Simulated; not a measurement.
# SrCa2: a trial structure relaxed, part 2 of 3

Where does SrCa2 go from the start given, marcasite type (Pnnm, No. 58)?

DFT PBE, scalar-relativistic, plane waves, PAW. Earlier steps stand in the parts before.

**3. Rough relaxation on the coarse mesh**

File input.yaml:

```yaml
crystal:
  lattice:
    - [5.591090435, 0.0, 0.0]
    - [0.0, 6.8238827282, 0.0]
    - [0.0, 0.0, 4.2599263486]
  atoms:
    - { symbol: Sr, position: [0.0, 0.0, 0.0] }
    - { symbol: Sr, position: [0.5, 0.5, 0.5] }
    - { symbol: Ca, position: [0.2004, 0.3787, 0.0] }
    - { symbol: Ca, position: [0.7996, 0.6213, 0.0] }
    - { symbol: Ca, position: [0.7004, 0.1213, 0.5] }
    - { symbol: Ca, position: [0.2996, 0.8787, 0.5] }
basis:
  ecutwfc: 420
kpoints:
  mp_grid: { grid: [4, 4, 4] }
hamiltonian:
  xc: pbe
scf:
  occupations: { method: gaussian, width: 0.1 }
  lower_state_search: "off"
output:
  forces: true
  stress: true
  eigenvalues: true
relax:
  adjacent_minimum: "off"
  f_tol: 0.04
  max_steps: 70
  cell: { stress_tol: 0.4 }
```

On the command line:

```sh
$ dft run input.yaml --threads 1 --pin off --max-ram 2560MiB --backend cpu --events-out ev --progress --plain --runs-dir out
```

Output:

```text
Warning: RAYON_NUM_THREADS=1 ignored (pool sized by the plan → 1); use --threads N
Engine: dft, x86_64-unknown-linux-gnu
Pseudopotentials: kind: paw
Pseudopotential: Sr, paw, valence charge 10, recommended cutoff 420 eV (normal), Sr.paw
Pseudopotential: Ca, paw, valence charge 10, recommended cutoff 420 eV (normal), Ca.paw
Functional definition: PBE
  parameter kappa = 0.804
  parameter beta = 0.06672455060314922
  exchange = pbe_x(kappa = kappa, mu = beta*pi^2/3)
  correlation = pbe_c(beta = beta)
Crystal: 6 atoms, lattice volume = 162.529 Å³
Basis set: ecut = 420 eV, 3183 PW (Γ), exchange–correlation on 80×96×60 points (8 copies of the dense FFT grid, shifted against one another)
Bands: 36, of which v1, the nominal top of the filled ones, is band 30 counted from 1 (29 counted from 0)
Symmetry: 8 space group operations
Space group: Pnnm (ITA 58), of the structure as read, at distance tolerance 5.5e-5 Å
k-points: 27 of 64
Non-local potential: Sr, projectors of the file, l = 0: 3, l = 1: 2, l = 2: 2
Non-local potential: Ca, projectors of the file, l = 0: 3, l = 1: 2, l = 2: 2
PAW form: soft (Blöchl's): semilocal exchange-correlation on the pseudo side does not see the compensation charge
PAW one-centre angular grid: Sr, 110 points (default); XC on 64 Gauss nodes
PAW one-centre angular grid: Ca, 110 points (default); XC on 64 Gauss nodes
Initial density: superposition of atomic densities (neutral atoms: chi_scale 0, normalization atom), corrected by the library's trained network
Initial wavefunctions: pseudopotential atomic-orbital guess
Functional: x = pbe(κ = 0.804, μ = 0.2195149727645171), c = pbe(β = 0.06672455060314922)
SCF iter   1: F=—  HF=-14347.387064 eV  |F-HF|=—  |Δ(HF+E_count)|=         —  Δρ=4.52e-3  dr2=5.28e-2  ethr=1.77e-3  ⟨swp⟩=10.6  Hψ=5054  notcnv=0
preconditioner: auto → Kerker (q_TF=auto, 2.311 Å⁻¹)  [metal: Δε(μ)=0.031 eV  Ē_g=2.245 eV  σ=0.100 eV  W_gap=0.17  n_scr=34 (ndim 8)  ℏωp=10.1 eV  f_vac=0.000  D(μ)=2.82/eV (n_scr^D=14)]
SCF iter   2: F=—  HF=-14347.387626 eV  |F-HF|=—  |Δ(HF+E_count)|=   5.61e-4  Δρ=2.96e-3  dr2=2.23e-2  ethr=8.80e-5  ⟨swp⟩=1.9  Hψ=1286  notcnv=0  defer=8
SCF iter   3: F=—  HF=-14347.384013 eV  |F-HF|=—  |Δ(HF+E_count)|=   3.61e-3  Δρ=6.97e-4  dr2=1.33e-3  ethr=3.72e-5  ⟨swp⟩=3.0  Hψ=1761  notcnv=0  defer=8
SCF iter   4: F=—  HF=-14347.383753 eV  |F-HF|=—  |Δ(HF+E_count)|=   2.60e-4  Δρ=2.59e-4  dr2=1.90e-4  ethr=2.21e-6  ⟨swp⟩=2.0  Hψ=1109  notcnv=0  defer=8
SCF iter   5: F=—  HF=-14347.383708 eV  |F-HF|=—  |Δ(HF+E_count)|=   4.46e-5  Δρ=7.39e-5  dr2=1.37e-5  ethr=3.16e-7  ⟨swp⟩=2.4  Hψ=1316  notcnv=0  defer=8
SCF iter   6: F=—  HF=-14347.383674 eV  |F-HF|=—  |Δ(HF+E_count)|=   3.43e-5  Δρ=2.37e-5  dr2=1.76e-6  ethr=2.28e-8  ⟨swp⟩=2.7  Hψ=1484  notcnv=0  defer=8
SCF iter   7: F=—  HF=-14347.383674 eV  |F-HF|=—  |Δ(HF+E_count)|=   2.10e-7  Δρ=7.39e-6  dr2=1.14e-7  ethr=2.93e-9  ⟨swp⟩=2.0  Hψ=1112  notcnv=0  defer=8
SCF iter   8: F=-14347.383674 eV  HF=-14347.383674 eV  |F-HF|=8.73e-10  |Δ(HF+E_count)|=   1.39e-8  Δρ=1.33e-6  dr2=3.07e-9  ethr=1.67e-10  ⟨swp⟩=10.3  Hψ=4596  notcnv=0
SCF 1 converged in 8 iterations: F = -14347.383674 eV  dr2 = 3.07e-9
relax step   1: F+E_penalty+E_count = -14347.38367392 eV  Δ(F+E_penalty+E_count) = +0.000e0 eV  max|allowed force component| = 3.766e-1 eV/Å  Δτ_max = 0.0000 Å  P = +12.452 GPa  Ω = 162.529 Å³  (8 SCF iters, dr2 threshold 1.00e-7 eV, accepted)
Crystal: 6 atoms, lattice volume = 183.409 Å³
Basis set: ecut = 420 eV, 3571 PW (Γ), exchange–correlation on 80×96×60 points (8 copies of the dense FFT grid, shifted against one another)
Initial density: handed on by an earlier stage of this run
Initial wavefunctions: those handed on with the density
iter 1 solved again at ethr=6.03e-5 eV; its pass at ethr=3.10e-3 eV (dr2=3.62e-2 eV) is discarded
SCF iter   1: F=—  HF=-14348.820788 eV  |F-HF|=—  |Δ(HF+E_count)|=         —  Δρ=4.81e-3  dr2=4.07e-2  ethr=6.03e-5  ⟨swp⟩=2.8  Hψ=5907  notcnv=0
preconditioner: auto → Kerker (q_TF=auto, 2.265 Å⁻¹)  [metal: Δε(μ)=0.095 eV  Ē_g=2.094 eV  σ=0.100 eV  W_gap=0.45  n_scr=34 (ndim 8)  ℏωp=9.5 eV  f_vac=0.000  D(μ)=2.76/eV (n_scr^D=10)]
SCF iter   2: F=—  HF=-14348.813426 eV  |F-HF|=—  |Δ(HF+E_count)|=   7.36e-3  Δρ=2.60e-3  dr2=1.37e-2  ethr=6.03e-5  ⟨swp⟩=2.3  Hψ=1541  notcnv=0
SCF iter   3: F=—  HF=-14348.810145 eV  |F-HF|=—  |Δ(HF+E_count)|=   3.28e-3  Δρ=3.92e-4  dr2=4.92e-4  ethr=2.28e-5  ⟨swp⟩=2.0  Hψ=1595  notcnv=0
SCF iter   4: F=—  HF=-14348.809926 eV  |F-HF|=—  |Δ(HF+E_count)|=   2.19e-4  Δρ=9.01e-5  dr2=3.69e-5  ethr=8.21e-7  ⟨swp⟩=2.0  Hψ=1242  notcnv=0
SCF iter   5: F=—  HF=-14348.809918 eV  |F-HF|=—  |Δ(HF+E_count)|=   7.75e-6  Δρ=3.72e-5  dr2=3.83e-6  ethr=6.15e-8  ⟨swp⟩=3.0  Hψ=1642  notcnv=0
SCF iter   6: F=-14348.809917 eV  HF=-14348.809917 eV  |F-HF|=6.60e-8  |Δ(HF+E_count)|=   1.06e-6  Δρ=9.52e-6  dr2=2.88e-7  ethr=1.00e-9  ⟨swp⟩=9.3  Hψ=4644  notcnv=0
SCF 2 converged in 6 iterations: F = -14348.809917 eV  dr2 = 2.88e-7
relax step   2: F+E_penalty+E_count = -14348.80991705 eV  Δ(F+E_penalty+E_count) = -1.426e0 eV  max|allowed force component| = 2.618e-1 eV/Å  Δτ_max = 0.0377 Å  P = +8.348 GPa  Ω = 183.409 Å³  energy of the carried Pulay correction = -7.178e-4 eV  (6 SCF iters, dr2 threshold 6.00e-7 eV, accepted)
Crystal: 6 atoms, lattice volume = 203.817 Å³
Basis set: ecut = 420 eV, 3983 PW (Γ), exchange–correlation on 80×96×60 points (8 copies of the dense FFT grid, shifted against one another)
iter 1 solved again at ethr=3.84e-5 eV; its pass at ethr=3.10e-3 eV (dr2=2.30e-2 eV) is discarded
SCF iter   1: F=—  HF=-14349.792950 eV  |F-HF|=—  |Δ(HF+E_count)|=         —  Δρ=3.68e-3  dr2=2.74e-2  ethr=3.84e-5  ⟨swp⟩=3.1  Hψ=6162  notcnv=0
preconditioner: auto → Kerker (q_TF=auto, 2.225 Å⁻¹)  [metal: Δε(μ)=0.062 eV  Ē_g=1.984 eV  σ=0.100 eV  W_gap=0.34  n_scr=38 (ndim 8)  ℏωp=9.0 eV  f_vac=0.000  D(μ)=3.99/eV (n_scr^D=20)]
SCF iter   2: F=—  HF=-14349.789778 eV  |F-HF|=—  |Δ(HF+E_count)|=   3.17e-3  Δρ=2.03e-3  dr2=9.52e-3  ethr=3.84e-5  ⟨swp⟩=2.2  Hψ=1231  notcnv=0
SCF iter   3: F=—  HF=-14349.788627 eV  |F-HF|=—  |Δ(HF+E_count)|=   1.15e-3  Δρ=3.38e-4  dr2=4.48e-4  ethr=1.59e-5  ⟨swp⟩=2.0  Hψ=1301  notcnv=0
SCF iter   4: F=—  HF=-14349.788548 eV  |F-HF|=—  |Δ(HF+E_count)|=   7.89e-5  Δρ=8.69e-5  dr2=3.05e-5  ethr=7.47e-7  ⟨swp⟩=2.0  Hψ=1360  notcnv=0
SCF iter   5: F=—  HF=-14349.788543 eV  |F-HF|=—  |Δ(HF+E_count)|=   5.28e-6  Δρ=3.27e-5  dr2=3.51e-6  ethr=5.08e-8  ⟨swp⟩=2.0  Hψ=1610  notcnv=0
SCF iter   6: F=-14349.788542 eV  HF=-14349.788542 eV  |F-HF|=3.23e-8  |Δ(HF+E_count)|=   6.98e-7  Δρ=8.63e-6  dr2=2.14e-7  ethr=1.00e-9  ⟨swp⟩=9.5  Hψ=4781  notcnv=0
SCF 3 converged in 6 iterations: F = -14349.788542 eV  dr2 = 2.14e-7
relax step   3: F+E_penalty+E_count = -14349.78854219 eV  Δ(F+E_penalty+E_count) = -9.786e-1 eV  max|allowed force component| = 1.880e-1 eV/Å  Δτ_max = 0.0336 Å  P = +5.826 GPa  Ω = 203.817 Å³  energy of the carried Pulay correction = -1.341e-3 eV  (6 SCF iters, dr2 threshold 6.00e-7 eV, accepted)
[... from here on, the SCF cycles and remarks between the steps are left out ...]
relax step   4: F+E_penalty+E_count = -14350.49472343 eV  Δ(F+E_penalty+E_count) = -7.062e-1 eV  max|allowed force component| = 1.530e-1 eV/Å  Δτ_max = 0.0384 Å  P = +4.165 GPa  Ω = 223.384 Å³  energy of the carried Pulay correction = -1.878e-3 eV  (6 SCF iters, dr2 threshold 6.00e-7 eV, accepted)
relax step   5: F+E_penalty+E_count = -14351.01986895 eV  Δ(F+E_penalty+E_count) = -5.251e-1 eV  max|allowed force component| = 1.413e-1 eV/Å  Δτ_max = 0.0443 Å  P = +2.961 GPa  Ω = 240.813 Å³  energy of the carried Pulay correction = -2.313e-3 eV  (6 SCF iters, dr2 threshold 6.00e-7 eV, accepted)
relax step   6: F+E_penalty+E_count = -14351.45377811 eV  Δ(F+E_penalty+E_count) = -4.339e-1 eV  max|allowed force component| = 1.836e-1 eV/Å  Δτ_max = 0.0737 Å  P = +2.198 GPa  Ω = 251.656 Å³  energy of the carried Pulay correction = -2.566e-3 eV  (6 SCF iters, dr2 threshold 6.00e-7 eV, accepted)
relax step   7: F+E_penalty+E_count = -14351.85629532 eV  Δ(F+E_penalty+E_count) = -4.025e-1 eV  max|allowed force component| = 2.444e-1 eV/Å  Δτ_max = 0.0681 Å  P = +1.419 GPa  Ω = 260.804 Å³  energy of the carried Pulay correction = -2.769e-3 eV  (6 SCF iters, dr2 threshold 6.00e-7 eV, accepted)
relax step   8: F+E_penalty+E_count = -14352.29088222 eV  Δ(F+E_penalty+E_count) = -4.346e-1 eV  max|allowed force component| = 2.837e-1 eV/Å  Δτ_max = 0.0996 Å  P = +0.623 GPa  Ω = 266.265 Å³  energy of the carried Pulay correction = -2.887e-3 eV  (6 SCF iters, dr2 threshold 6.00e-7 eV, accepted)
relax step   9: F+E_penalty+E_count = -14352.78546025 eV  Δ(F+E_penalty+E_count) = -4.946e-1 eV  max|allowed force component| = 3.419e-1 eV/Å  Δτ_max = 0.1208 Å  P = -0.110 GPa  Ω = 265.601 Å³  energy of the carried Pulay correction = -2.873e-3 eV  (6 SCF iters, dr2 threshold 6.00e-7 eV, accepted)
relax step  10: F+E_penalty+E_count = -14353.31136885 eV  Δ(F+E_penalty+E_count) = -5.259e-1 eV  max|allowed force component| = 3.069e-1 eV/Å  Δτ_max = 0.1885 Å  P = -0.401 GPa  Ω = 257.486 Å³  energy of the carried Pulay correction = -2.696e-3 eV  (6 SCF iters, dr2 threshold 6.00e-7 eV, accepted)
relax step  11: F+E_penalty+E_count = -14353.72576153 eV  Δ(F+E_penalty+E_count) = -4.144e-1 eV  max|allowed force component| = 2.456e-1 eV/Å  Δτ_max = 0.2000 Å  P = -0.072 GPa  Ω = 246.301 Å³  energy of the carried Pulay correction = -2.442e-3 eV  (6 SCF iters, dr2 threshold 6.00e-7 eV, accepted)
relax step  12: F+E_penalty+E_count = -14353.91545691 eV  Δ(F+E_penalty+E_count) = -1.897e-1 eV  max|allowed force component| = 3.886e-1 eV/Å  Δτ_max = 0.1945 Å  P = -0.382 GPa  Ω = 237.215 Å³  energy of the carried Pulay correction = -2.226e-3 eV  (6 SCF iters, dr2 threshold 6.00e-7 eV, accepted)
relax step  13: F+E_penalty+E_count = -14354.01460564 eV  Δ(F+E_penalty+E_count) = -9.915e-2 eV  max|allowed force component| = 1.111e-1 eV/Å  Δτ_max = 0.1933 Å  P = +0.665 GPa  Ω = 229.809 Å³  energy of the carried Pulay correction = -2.042e-3 eV  (6 SCF iters, dr2 threshold 6.00e-7 eV, accepted)
relax step  14: F+E_penalty+E_count = -14354.02820179 eV  Δ(F+E_penalty+E_count) = -1.360e-2 eV  max|allowed force component| = 5.842e-3 eV/Å  Δτ_max = 0.0297 Å  P = -0.094 GPa  Ω = 239.245 Å³  energy of the carried Pulay correction = -2.275e-3 eV  (5 SCF iters, dr2 threshold 6.00e-7 eV, accepted)
relax step  15: F+E_penalty+E_count = -14354.04222473 eV  Δ(F+E_penalty+E_count) = -1.402e-2 eV  max|allowed force component| = 3.599e-3 eV/Å  Δτ_max = 0.0049 Å  P = -0.069 GPa  Ω = 236.602 Å³  energy of the carried Pulay correction = -2.211e-3 eV  (5 SCF iters, dr2 threshold 6.00e-7 eV, accepted)
relax step  16: F+E_penalty+E_count = -14354.88283276 eV  Δ(F+E_penalty+E_count) = -8.406e-1 eV  max|allowed force component| = 2.468e-2 eV/Å  Δτ_max = 0.0000 Å  P = +3.212 GPa  Ω = 236.602 Å³  stress off target by 8.50e0 GPa  SCF on the basis re-selected at this cell (its energy is not comparable with the rows above)  (7 SCF iters)
relax step  17: F+E_penalty+E_count = -14355.24640263 eV  Δ(F+E_penalty+E_count) = -3.636e-1 eV  max|allowed force component| = 1.031e-2 eV/Å  Δτ_max = 0.0007 Å  P = +2.385 GPa  Ω = 244.783 Å³  energy of the carried Pulay correction = -2.757e-4 eV  (5 SCF iters, dr2 threshold 6.00e-7 eV, accepted)
relax step  18: F+E_penalty+E_count = -14355.50822235 eV  Δ(F+E_penalty+E_count) = -2.618e-1 eV  max|allowed force component| = 1.347e-2 eV/Å  Δτ_max = 0.0002 Å  P = +1.855 GPa  Ω = 250.382 Å³  energy of the carried Pulay correction = -4.756e-4 eV  (5 SCF iters, dr2 threshold 6.00e-7 eV, accepted)
relax step  19: F+E_penalty+E_count = -14355.69700004 eV  Δ(F+E_penalty+E_count) = -1.888e-1 eV  max|allowed force component| = 3.798e-3 eV/Å  Δτ_max = 0.0053 Å  P = +1.035 GPa  Ω = 260.626 Å³  energy of the carried Pulay correction = -8.709e-4 eV  (5 SCF iters, dr2 threshold 6.00e-7 eV, accepted)
relax step  20: F+E_penalty+E_count = -14355.79831974 eV  Δ(F+E_penalty+E_count) = -1.013e-1 eV  max|allowed force component| = 1.235e-2 eV/Å  Δτ_max = 0.0043 Å  P = +0.456 GPa  Ω = 269.627 Å³  energy of the carried Pulay correction = -1.247e-3 eV  (5 SCF iters, dr2 threshold 6.00e-7 eV, accepted)
relax step  21: F+E_penalty+E_count = -14355.87262271 eV  Δ(F+E_penalty+E_count) = -7.430e-2 eV  max|allowed force component| = 9.160e-3 eV/Å  Δτ_max = 0.0115 Å  P = +0.195 GPa  Ω = 273.817 Å³  energy of the carried Pulay correction = -1.428e-3 eV  (5 SCF iters, dr2 threshold 6.00e-7 eV, accepted)
relax step  22: F+E_penalty+E_count = -14355.88920200 eV  Δ(F+E_penalty+E_count) = -1.658e-2 eV  max|allowed force component| = 4.950e-3 eV/Å  Δτ_max = 0.0033 Å  P = -0.001 GPa  Ω = 277.086 Å³  energy of the carried Pulay correction = -1.573e-3 eV  (5 SCF iters, dr2 threshold 6.00e-7 eV, accepted)
Basis set: ecut = 420 eV, 5435 PW (Γ), exchange–correlation on 80×162×54 points (8 copies of the dense FFT grid, shifted against one another)
iter 1 solved again at ethr=8.73e-7 eV; its pass at ethr=3.10e-3 eV (dr2=5.24e-4 eV) is discarded
SCF iter   1: F=—  HF=-14355.898623 eV  |F-HF|=—  |Δ(HF+E_count)|=         —  Δρ=1.93e-4  dr2=1.76e-5  ethr=8.73e-7  ⟨swp⟩=4.5  Hψ=7868  notcnv=0
preconditioner: auto → Kerker (q_TF=auto, 2.114 Å⁻¹)  [metal: Δε(μ)=0.007 eV  Ē_g=1.918 eV  σ=0.100 eV  W_gap=0.04  n_scr=44 (ndim 8)  ℏωp=7.7 eV  f_vac=0.000  D(μ)=6.39/eV (n_scr^D=42)]
SCF iter   2: F=—  HF=-14355.898611 eV  |F-HF|=—  |Δ(HF+E_count)|=   1.24e-5  Δρ=9.91e-5  dr2=4.18e-6  ethr=2.93e-8  ⟨swp⟩=2.1  Hψ=1716  notcnv=0
SCF iter   3: F=—  HF=-14355.898851 eV  |F-HF|=—  |Δ(HF+E_count)|=   2.40e-4  Δρ=8.80e-6  dr2=5.89e-8  ethr=6.97e-9  ⟨swp⟩=2.1  Hψ=1739  notcnv=0
SCF iter   4: F=—  HF=-14355.898851 eV  |F-HF|=—  |Δ(HF+E_count)|=   7.47e-8  Δρ=1.18e-6  dr2=6.21e-9  ethr=6.40e-12  ⟨swp⟩=7.0  Hψ=4226  notcnv=0
SCF iter   5: F=-14355.898851 eV  HF=-14355.898851 eV  |F-HF|=1.22e-10  |Δ(HF+E_count)|=  1.15e-10  Δρ=2.83e-7  dr2=3.13e-10  ethr=6.40e-12  ⟨swp⟩=4.9  Hψ=3126  notcnv=0
SCF 23 converged in 5 iterations: F = -14355.898851 eV  dr2 = 3.13e-10
relax step  23: F+E_penalty+E_count = -14355.89885071 eV  Δ(F+E_penalty+E_count) = -9.649e-3 eV  max|allowed force component| = 4.232e-3 eV/Å  Δτ_max = 0.0000 Å  P = +0.054 GPa  Ω = 277.086 Å³  stress off target by 2.06e-1 GPa  SCF on the basis re-selected at this cell (its energy is not comparable with the rows above)  (5 SCF iters)
basis re-selected at this cell: Δ(F+E_penalty+E_count) = -9.649e-3 eV, ΔP = +0.055 GPa vs the last step (what re-selecting the basis moved, of the pressure what is left beyond the Pulay correction that the steps carried, after the strain that the cell walked since its last selection, with what the two solves' SCF thresholds leave and, on support functions, any second-order correction that the steps lacked; it is no measure of the basis error at this ecutwfc). The dense FFT grid was sized anew with the basis: this SCF ran on 40×81×27 points, the steps before it on 45×72×27, so part of this shift can come from that change (see relax.cell in the input reference). This SCF's stress stands 2.06e-1 GPa from its target on what of the cell is left free (relax.cell.stress_tol is 4.00e-1 GPa) and its largest allowed force component is 4.23e-3 eV/Å (relax.f_tol is 4.00e-2 eV/Å): within both
SCF converged after 5 iterations
Free energy (F): -14355.898851 eV
Harris-Foulkes:  -14355.898851 eV  (|F-HF|=1.22e-10)
Internal energy: -14355.866920 eV  (E = F + TS)
E sigma→0 (E₀):  -14355.882885 eV
Entropy (-TS):   -0.031931 eV (-5.322 meV/atom)
Fermi energy:    5.028165 eV
--- Per-component energies (eV) ---
  E_band       = -973.188128
  E_kinetic    = 1584.539724
  E_local      = -4947.089582  (includes V_loc(G=0)·N_el)
  E_nonlocal   = 660.045343
  E_hartree    = 1532.274715
  E_xc         = -886.065376
  E_vxc        = -996.076223  (∫ρ·V_xc dr)
  E_paw        = -8822.292559  (= ΣΔE_a)
  E_vpaw       = -339.156082  (= ΣTr[D̂ρ^β])
  E_aug_tail   = -0.000026  (compensation charges beyond the density's cutoff)
  E_ewald      = -3477.279159
  E_smearing   = -0.031931  (= −TS)
  E_closure    = 0.000000  (closes the sum)
  Σ components = -14355.898851   (vs F -14355.898851, Δ=0.00e0)
--- Forces (eV/Å), atoms counted from 1 ---
  atom   1  Sr     0.00000000    -0.00000000     0.00000000
  atom   2  Sr     0.00000000     0.00000000     0.00000000
  atom   3  Ca    -0.00158507    -0.00423210    -0.00000000
  atom   4  Ca     0.00158507     0.00423210     0.00000000
  atom   5  Ca    -0.00158507     0.00423210     0.00000000
  atom   6  Ca     0.00158507    -0.00423210    -0.00000000
  max |Σ_I F_I| component: 0.00e0 eV/Å
--- Stress (GPa, compression-positive) ---
       -0.043091       0.000000       0.000000
        0.000000       0.206169       0.000000
        0.000000       0.000000      -0.001169
  P = ⅓ Tr σ = 0.0540 GPa (0.540 kbar)
--- Band table (eV; the first three rows and the last of 27) ---
  k-point 0: bands = ["-37.1937", "-37.1924", "-37.1873", "-37.1860", "-31.2710", "-31.2710", "-18.1997", "-18.1969", "-18.1924", "-18.1750", "-18.1690", "-18.1519", "-18.1481", "-18.1479", "-18.1459", "-18.1454", "-18.1280", "-18.1260", "-13.2797", "-13.2778", "-13.2670", "-13.2667", "-13.1900", "-13.1899", "1.1400", "2.3107", "2.3489", "4.4808", "4.7018", "5.0391", "5.4887", "5.5125", "5.5282", "5.5981", "5.9221", "5.9380"]
  k-point 1: bands = ["-37.1913", "-37.1900", "-37.1868", "-37.1855", "-31.2658", "-31.2658", "-18.1905", "-18.1893", "-18.1868", "-18.1839", "-18.1741", "-18.1712", "-18.1624", "-18.1542", "-18.1528", "-18.1503", "-18.1480", "-18.1470", "-13.2852", "-13.2851", "-13.2689", "-13.2676", "-13.2571", "-13.2568", "1.8209", "2.8548", "2.9796", "4.9780", "5.0110", "5.0836", "5.3682", "5.5196", "5.7021", "5.7668", "5.7929", "5.8338"]
  k-point 2: bands = ["-37.1875", "-37.1875", "-37.1863", "-37.1863", "-31.2606", "-31.2606", "-18.2005", "-18.2005", "-18.1940", "-18.1940", "-18.1686", "-18.1686", "-18.1683", "-18.1683", "-18.1660", "-18.1660", "-18.1497", "-18.1497", "-13.3780", "-13.3780", "-13.2577", "-13.2577", "-13.2470", "-13.2470", "3.5716", "3.5716", "4.1276", "4.1276", "4.3887", "4.3887", "5.5745", "5.5745", "5.5947", "5.5947", "5.9285", "5.9285"]
  k-point 26: bands = ["-37.1875", "-37.1875", "-37.1863", "-37.1863", "-31.2605", "-31.2605", "-18.2037", "-18.2037", "-18.2023", "-18.2023", "-18.1785", "-18.1785", "-18.1554", "-18.1554", "-18.1548", "-18.1548", "-18.1538", "-18.1538", "-13.3771", "-13.3771", "-13.2580", "-13.2580", "-13.2499", "-13.2499", "4.1755", "4.1755", "4.3867", "4.3867", "4.8254", "4.8254", "4.9737", "4.9737", "5.2239", "5.2239", "5.7220", "5.7220"]
--- Relaxed structure (21 steps of the walk, 21 accepted, 2 SCFs on fresh bases) ---
  F+E_penalty+E_count = -14355.89885071 eV   max|allowed force component| = 4.232e-3 eV/Å   (the final SCF, on the basis selected at the relaxed cell)
  cell:  # Å, volume = 277.0859 Å³
    - [5.734868957584531, 2.100328543951709e-32, -7.596630649693157e-33]
    - [2.1961684504681954e-32, 12.013195648725993, -1.0716558290766464e-32]
    - [-5.7879741781014874e-33, -6.689996127935485e-33, 4.021910522793559]
  atoms:
    - { symbol: Sr, position: [3.102656800393565e-19, 3.3895140446615917e-19, 0.0] }
    - { symbol: Sr, position: [0.5, 0.5, 0.5] }
    - { symbol: Ca, position: [0.0002450316430774798, 0.3306163742832449, 0.0] }
    - { symbol: Ca, position: [0.9997549683569225, 0.6693836257167548, 0.0] }
    - { symbol: Ca, position: [0.5002450316430777, 0.16938362571675505, 0.5] }
    - { symbol: Ca, position: [0.49975496835692235, 0.8306163742832452, 0.5] }
```

Run time: 2.5 min. Hardware: 1 thread of INTEL XEON PLATINUM 8581C at 2.10GHz (Emerald Rapids), shared host; peak memory 0.61 GiB.

The steps of the relaxation:

| step | E - E(step 1) (eV/cell) | largest force component (eV/Å) | pressure (GPa) | volume (Å³) |
| --- | --- | --- | --- | --- |
| 1 | 0.0000 | 0.3766 | 12.45 | 162.53 |
| 2 | -1.4262 | 0.2618 | 8.35 | 183.41 |
| 3 | -2.4049 | 0.1880 | 5.83 | 203.82 |
| 4 | -3.1110 | 0.1530 | 4.16 | 223.38 |
| 5 | -3.6362 | 0.1413 | 2.96 | 240.81 |
| 6 | -4.0701 | 0.1836 | 2.20 | 251.66 |
| 7 | -4.4726 | 0.2444 | 1.42 | 260.80 |
| 8 | -4.9072 | 0.2837 | 0.62 | 266.26 |
| 9 | -5.4018 | 0.3419 | -0.11 | 265.60 |
| 10 | -5.9277 | 0.3069 | -0.40 | 257.49 |
| 11 | -6.3421 | 0.2456 | -0.07 | 246.30 |
| 12 | -6.5318 | 0.3886 | -0.38 | 237.22 |
| 13 | -6.6309 | 0.1111 | 0.67 | 229.81 |
| 14 | -6.6445 | 0.0058 | -0.09 | 239.25 |
| 15 | -6.6586 | 0.0036 | -0.07 | 236.60 |
| 16 | -7.4992 | 0.0247 | 3.21 | 236.60 |
| 17 | -7.8627 | 0.0103 | 2.39 | 244.78 |
| 18 | -8.1245 | 0.0135 | 1.85 | 250.38 |
| 19 | -8.3133 | 0.0038 | 1.03 | 260.63 |
| 20 | -8.4146 | 0.0124 | 0.46 | 269.63 |
| 21 | -8.4889 | 0.0092 | 0.19 | 273.82 |
| 22 | -8.5055 | 0.0050 | 0.00 | 277.09 |
| 23 | -8.5152 | 0.0042 | 0.05 | 277.09 |

Step 1 is the start. Steps 16, 23 each repeat the geometry before them on a plane-wave basis chosen anew, so the energy can jump there without any move.

|  | before | after | change |
| --- | --- | --- | --- |
| a (Å) | 5.591 | 5.735 | +2.6 % |
| b (Å) | 6.824 | 12.013 | +76.0 % |
| c (Å) | 4.260 | 4.022 | -5.6 % |
| volume (Å³/atom) | 27.09 | 46.18 | +70.5 % |
| shortest distance (Å) | 2.786 | 3.972 | +42.6 % |
| space group (0.01 Å) | Pnnm | Immm | changed |

The run keeps the 8 symmetry operations of the start, so it could not have lowered the symmetry.

[end of part 2 of 3]
